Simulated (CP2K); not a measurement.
# PM6 run of CH3BCl2 (BCl2Me), part 2 of 2

CP2K 2026.2. Earlier steps stand in the parts before.

## (3) The distorted shape

molecule.xyz reads:

```xyz
7

B      0.459020     0.637942     0.067668
Cl     2.178550     0.665702     0.078658
Cl    -0.373650     2.139562     0.012488
C     -0.329450    -0.732088     0.075088
H     -0.418460    -1.116288    -0.941382
H     -1.340790    -0.632028     0.460548
H      0.132870    -1.423710     0.590240
```

run.py reads:

```python
import numpy as np
from ase.io import read
from ase.calculators.cp2k import CP2K

atoms = read("molecule.xyz")
atoms.set_cell([11.5, 11.6, 9.5])
atoms.center()
inp = """
&FORCE_EVAL
  METHOD Quickstep
  &DFT
    CHARGE 0
    MULTIPLICITY 1
    &QS
      METHOD PM6
      EPS_DEFAULT 1.0E-10
      &SE
        &COULOMB
          CUTOFF [angstrom] 50
          RC_RANGE [angstrom] 0
        &END COULOMB
        &EXCHANGE
          CUTOFF [angstrom] 50
          RC_RANGE [angstrom] 0
        &END EXCHANGE
      &END SE
    &END QS
    &POISSON
      PERIODIC NONE
      POISSON_SOLVER ANALYTIC
    &END POISSON
    ! SCF settings
    &SCF
      SCF_GUESS ATOMIC
      EPS_SCF 1.0E-07
      MAX_SCF 80
      ADDED_MOS 2
      &DIAGONALIZATION
        ALGORITHM STANDARD
      &END DIAGONALIZATION
      &MIXING
        METHOD DIRECT_P_MIXING
        ALPHA 0.4
      &END MIXING
    &END SCF
    &PRINT
      &MOMENTS
        PERIODIC F
        REFERENCE COM
        MAX_MOMENT 1
      &END MOMENTS
      &MO ON
        ENERGIES T
        OCCUPATION_NUMBERS T
        NDIGITS 6
        &EACH
          QS_SCF 0
        &END EACH
        ADD_LAST NUMERIC
      &END MO
      &HIRSHFELD OFF
      &END HIRSHFELD
    &END PRINT
  &END DFT
  ! atoms, cell and kinds
  &SUBSYS
  &END SUBSYS
&END FORCE_EVAL
"""
calculator = CP2K(command="cp2k.psmp -s", label="gas", inp=inp, basis_set=None, basis_set_file=None, potential_file=None, pseudo_potential=None, xc=None, cutoff=None, max_scf=None, charge=None, uks=False,
            force_eval_method=None, print_level="LOW", poisson_solver=None, stress_tensor=False)
atoms.calc = calculator
print("E / eV:", round(atoms.get_potential_energy(), 6))
forces = atoms.get_forces()
print(np.array2string(forces, precision=5, suppress_small=True))
print("largest force / (eV/A): %.4f" % np.linalg.norm(forces, axis=1).max())
```

Run with:

```bash
OMP_NUM_THREADS=1 python run.py
```

What it wrote:

```text
E / eV: -729.933394
[[-0.63049 -1.01638 -0.06973]
 [ 0.52615  0.00053  0.01457]
 [-0.28181  0.50542 -0.00633]
 [-0.9821   2.42936 -1.47521]
 [-0.01629  0.11129 -0.36884]
 [-0.258    0.21868  0.0734 ]
 [ 1.64254 -2.2489   1.83214]]
largest force / (eV/A): 3.3335
```

gas.out:

```text
CP2K| version string:                                       CP2K version 2026.2
 CP2K| Input file name                                                   gas.inp

 GLOBAL| Basis set file name                                           BASIS_SET
 GLOBAL| Potential file name                                           POTENTIAL
 GLOBAL| Coordinate file name                                      __STD_INPUT__
 GLOBAL| Method name                                                        CP2K
 GLOBAL| Project name                                                        gas
 GLOBAL| Run type                                                   ENERGY_FORCE
 GLOBAL| FFT library                                                       FFTW3
 GLOBAL| Diagonalization library                                       ScaLAPACK
 GLOBAL| Global print level                                                  LOW
 GLOBAL| Total number of message passing processes                             1
 GLOBAL| Number of threads for this process                                    1
 GLOBAL| CPU model name                                 Intel(R) Xeon(R) 6975P-C

 GENERATE|  Preliminary Number of Bonds generated:                             0
 GENERATE|  Achieved consistency in connectivity generation.

 *** WARNING in qs_kind_types.F:2264 :: Information provided in the input ***
 *** file regarding BASIS for KIND <B> will be ignored!                   ***

 *** WARNING in qs_kind_types.F:2264 :: Information provided in the input ***
 *** file regarding BASIS for KIND <Cl> will be ignored!                  ***

 *** WARNING in qs_kind_types.F:2264 :: Information provided in the input ***
 *** file regarding BASIS for KIND <C> will be ignored!                   ***

 *** WARNING in qs_kind_types.F:2264 :: Information provided in the input ***
 *** file regarding BASIS for KIND <H> will be ignored!                   ***

                                   2008 - 2015

 SEMIEMPIRICAL|                             Coulomb Integral cutoff/taper values
 SEMIEMPIRICAL| Cutoff [a.u.]                                             94.486
 SEMIEMPIRICAL| Taper  [a.u.]                                             94.486
 SEMIEMPIRICAL| Range  [a.u.]                                              0.000

 SEMIEMPIRICAL|                            Exchange Integral cutoff/taper values
 SEMIEMPIRICAL| Cutoff [a.u.]                                             94.486
 SEMIEMPIRICAL| Taper  [a.u.]                                             94.486
 SEMIEMPIRICAL| Range  [a.u.]                                              0.000

 TOTAL NUMBERS AND MAXIMUM NUMBERS

  Total number of            - Atomic kinds:                                   4
                             - Atoms:                                          7
                             - Shell sets:                                    13
                             - Shells:                                        13
                             - Primitive Cartesian functions:                 78
                             - Cartesian basis functions:                     31
                             - Spherical basis functions:                     29

  Maximum angular momentum of the orbital basis functions:                     2

 SCF PARAMETERS         Density guess:                                    ATOMIC
                        --------------------------------------------------------
                        max_scf:                                              80
                        max_scf_history:                                       0
                        max_diis:                                              4
                        --------------------------------------------------------
                        eps_scf:                                        1.00E-07
                        eps_scf_history:                                0.00E+00
                        eps_diis:                                       1.00E-01
                        eps_eigval:                                     1.00E-05
                        --------------------------------------------------------
                        level_shift [a.u.]:                             0.000000
                        added MOs                                         2    0
                        --------------------------------------------------------
                        Mixing method:                           DIRECT_P_MIXING
                        --------------------------------------------------------
                        No outer SCF

 Extrapolation method: initial_guess

 Number of electrons:                                                         24
 Number of occupied orbitals:                                                 12
 Number of molecular orbitals:                                                14

 Number of orbital functions:                                                 29
 Number of independent orbital functions:                                     29

 SCF WAVEFUNCTION OPTIMIZATION

  Step     Update method      Time    Convergence         Total energy    Change
  ------------------------------------------------------------------------------
     1 P_Mix/Diag. 0.40E+00    0.0     0.78074856       -22.8292813717 -2.28E+01
     2 P_Mix/Diag. 0.40E+00    0.0     0.47362110       -24.1484832272 -1.32E+00
     3 P_Mix/Diag. 0.40E+00    0.0     0.28616790       -25.1124269137 -9.64E-01
     4 P_Mix/Diag. 0.40E+00    0.0     0.17602679       -25.7557893230 -6.43E-01
     5 P_Mix/Diag. 0.40E+00    0.0     0.11390961       -26.1665526839 -4.11E-01
     6 P_Mix/Diag. 0.40E+00    0.0     0.07862674       -26.4226359367 -2.56E-01
     7 DIIS/Diag.  0.74E-02    0.0     0.11529671       -26.5801627776 -1.58E-01
     8 P_Mix/Diag. 0.40E+00    0.0     0.00173870       -26.8245523677 -2.44E-01
     9 DIIS/Diag.  0.17E-03    0.0     0.00161953       -26.8245540054 -1.64E-06
    10 DIIS/Diag.  0.30E-03    0.0     0.00045333       -26.8245586760 -4.67E-06
    11 DIIS/Diag.  0.38E-03    0.0     0.00040100       -26.8245579593  7.17E-07
    12 DIIS/Diag.  0.39E-03    0.0     0.00041211       -26.8245578833  7.60E-08
    13 DIIS/Diag.  0.46E-03    0.0     0.00248034       -26.8245571320  7.51E-07
    14 DIIS/Diag.  0.25E-04    0.0     0.00008411       -26.8245598047 -2.67E-06
    15 DIIS/Diag.  0.64E-05    0.0     0.00003254       -26.8245598123 -7.66E-09
    16 DIIS/Diag.  0.16E-05    0.0     0.00000650       -26.8245598130 -7.20E-10
    17 DIIS/Diag.  0.39E-06    0.0     0.00000182       -26.8245598131 -4.55E-11
    18 DIIS/Diag.  0.56E-07    0.0     0.00000007       -26.8245598131 -2.60E-12

  *** SCF run converged in    18 steps ***

  Core-core repulsion energy [eV]:                           1214.36195820075341
  Core Hamiltonian energy [eV]:                             -1152.45903251394429
  Two-electron integral energy [eV]:                        -1583.67263908834161
  Electronic energy [eV]:                                   -1944.29535205811521

  Total energy [eV]:                                         -729.93339385736158

  Atomic reference energy [eV]:                               726.88520937020940
  Heat of formation [kcal/mol]:                               -70.29280973571298

 MO| EIGENVALUES AND OCCUPATION NUMBERS
 MO|
 MO|  Index      Eigenvalue [a.u.]        Eigenvalue [eV]             Occupation
 MO|      1              -0.982562             -26.736862               2.000000
 MO|      2              -0.965724             -26.278695               2.000000
 MO|      3              -0.951582             -25.893868               2.000000
 MO|      4              -0.667188             -18.155104               2.000000
 MO|      5              -0.576037             -15.674767               2.000000
 MO|      6              -0.536273             -14.592740               2.000000
 MO|      7              -0.511311             -13.913484               2.000000
 MO|      8              -0.488393             -13.289846               2.000000
 MO|      9              -0.459561             -12.505295               2.000000
 MO|     10              -0.421015             -11.456405               2.000000
 MO|     11              -0.410734             -11.176631               2.000000
 MO|     12              -0.404537             -11.008023               2.000000
 MO|     13              -0.014086              -0.383306               0.000000
 MO|     14              -0.004939              -0.134392               0.000000
 MO| Sum:                                                              24.000000
 MO| E(Fermi):           -0.404537 a.u.        -11.008023 eV
 MO| Band gap:            0.390451 a.u.         10.624717 eV

 SE_DIPOLE| Dipole type                                             non-periodic
 SE_DIPOLE| Moment [a.u.]           0.32231841       0.50310555       0.05609591
 SE_DIPOLE| Moment [Debye]          0.81925159       1.27876663       0.14258157
 SE_DIPOLE| Derivative [a.u.]       0.00000000       0.00000000       0.00000000

 ENERGY| Total FORCE_EVAL ( QS ) energy [hartree]            -26.824559813097974

 -------------------------------------------------------------------------------
 -                                                                             -
 -                                T I M I N G                                  -
 -                                                                             -
 -------------------------------------------------------------------------------
 SUBROUTINE                       CALLS  ASD         SELF TIME        TOTAL TIME
                                MAXIMUM       AVERAGE  MAXIMUM  AVERAGE  MAXIMUM
 CP2K                                 1  1.0    0.048    0.048    0.096    0.096
 qs_forces                            1  2.0    0.000    0.000    0.034    0.034
 qs_energies                          1  3.0    0.000    0.000    0.031    0.031
 scf_env_do_scf                       1  4.0    0.000    0.000    0.029    0.029
 scf_env_do_scf_inner_loop           18  5.0    0.001    0.001    0.029    0.029
 qs_scf_new_mos                      18  6.0    0.000    0.000    0.021    0.021
 calculate_dm_sparse                 18  7.0    0.000    0.000    0.011    0.011
 cp_dbcsr_plus_fm_fm_t               18  8.0    0.000    0.000    0.010    0.010
 read_input                           1  2.0    0.006    0.006    0.008    0.008
 dbcsr_multiply_generic              18  9.0    0.000    0.000    0.008    0.008
 rebuild_ks_matrix                   19  6.8    0.000    0.000    0.007    0.007
 build_se_fock_matrix                19  7.8    0.000    0.000    0.007    0.007
 qs_ks_update_qs_env                 18  6.0    0.000    0.000    0.006    0.006
 build_fock_matrix_coulomb           19  8.8    0.002    0.002    0.005    0.005
 eigensolver_simple                  18  7.0    0.000    0.000    0.004    0.004
 -------------------------------------------------------------------------------

 -------------------------------------------------------------------------------
```

Wall time 1.5 s (1 thread of Intel Xeon 6975P-C (Granite Rapids), shared host); peak memory 0.19 GiB.

## (4) Outcome

The summary covers parts 1 to 2.

Level: PM6.

| quantity | value |
| --- | --- |
| first shape: total energy | -26.83128 Eh |
| first shape: dipole moment | 1.59 D |
| first shape: HOMO energy | -10.98 eV |
| first shape: LUMO energy | -0.36 eV |
| first shape: HOMO–LUMO gap | 10.62 eV |
| first shape: heat of formation | -74.5 kcal/mol |
| distorted shape: total energy | -26.82456 Eh |
| distorted shape: dipole moment | 1.53 D |
| distorted shape: HOMO energy | -11.01 eV |
| distorted shape: LUMO energy | -0.38 eV |
| distorted shape: HOMO–LUMO gap | 10.62 eV |
| distorted shape: heat of formation | -70.3 kcal/mol |
| energy change with the C4–H7 bond shortened from 1.087 to 0.979 Å | 0.183 eV |

In words: With the C4–H7 bond shortened from 1.087 to 0.979 Å the energy rises by 0.18 eV (4.2 kcal/mol). The first shape isn't relaxed at this level, so the change isn't measured from a minimum.
